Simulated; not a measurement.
## AlGeH4NO, SMILES [OH][GeH]1[NH][AlH]1: a ladder of methods at one geometry

Run with the DFT code, driven from Python.

Input file `algeh4no.xyz`:
```text
8

O    -1.63230    0.45340    1.08590
Ge   -0.84700    0.00820   -0.43090
N     0.78800    0.88130   -0.55330
Al    1.45840   -0.86710   -0.09830
H    -1.42440   -0.20010    1.71840
H    -1.61960    0.29920   -1.74510
H     0.95750    1.45520    0.33060
H     2.41150   -2.08730   -0.36310
```

`methods_algeh4no.py`:
```python
# -*- coding: utf-8 -*-
from pathlib import Path

import dft as az
import numpy as np


def main():
    system = az.Crystal.molecule_from_extxyz("algeh4no.xyz")

    base = system.calculation().basis(gaussian="def2-SVP")

    print("functional    E (Ha)        dipole (D)   HOMO (eV)  LUMO (eV)")
    for name in ["revpbe", "lda", "r2scan", "blyp", "cam_b3lyp", "r2scan0"]:
        rep = base.functional(name).forces().orbitals().run(runs_dir="runs").report
        lines = Path(rep["orbitals_path"]).read_text().splitlines()
        field_of = lambda key: [line.split("=")[1].strip() for line in lines if line.startswith(key)]
        orbitals = [(27.211386 * float(e), s, float(n)) for e, s, n in zip(field_of("Ene="), field_of("Spin="), field_of("Occup="))]
        homo = max(e for e, _, n in orbitals if n > 0.5)
        lumo = min(e for e, _, n in orbitals if n < 0.5)
        dipole = 4.803205 * np.linalg.norm(rep["charge_distribution"]["dipole_moment_e_ang"])
        print(f"{name:10s} {rep['free_energy_ev'] / 27.211386246:14.6f} {dipole:9.3f} {homo:11.3f} {lumo:10.3f}")


if __name__ == "__main__":
    main()
```

```console
$ python methods_algeh4no.py
functional    E (Ha)        dipole (D)   HOMO (eV)  LUMO (eV)
revpbe       -2451.084544     3.404      -4.223     -3.187
lda          -2446.126442     3.457      -4.391     -3.455
r2scan       -2451.238386     3.655      -4.458     -3.124
blyp         -2451.359659     3.416      -4.096     -3.144
cam_b3lyp    -2451.402931     3.851      -6.411     -1.596
r2scan0      -2451.189819     3.869      -5.378     -2.500
```

Notes:
- Total energies depend on the basis set; only differences at equal settings carry meaning.
- The geometry is a force-field or estimated start, not a minimum of this method, and the basis set is short of its limit. A lower total doesn't mark the better method: functionals have no common bound, and MP2 and coupled cluster aren't variational.
- Levels such as HOMO and LUMO are orbital energies: with these approximate functionals they aren't the ionisation energy and electron affinity, and their gap isn't the fundamental gap.
- It ran for 26 s on 1 thread of Arm Neoverse V2, on a shared host, peak memory 0.32 GiB.
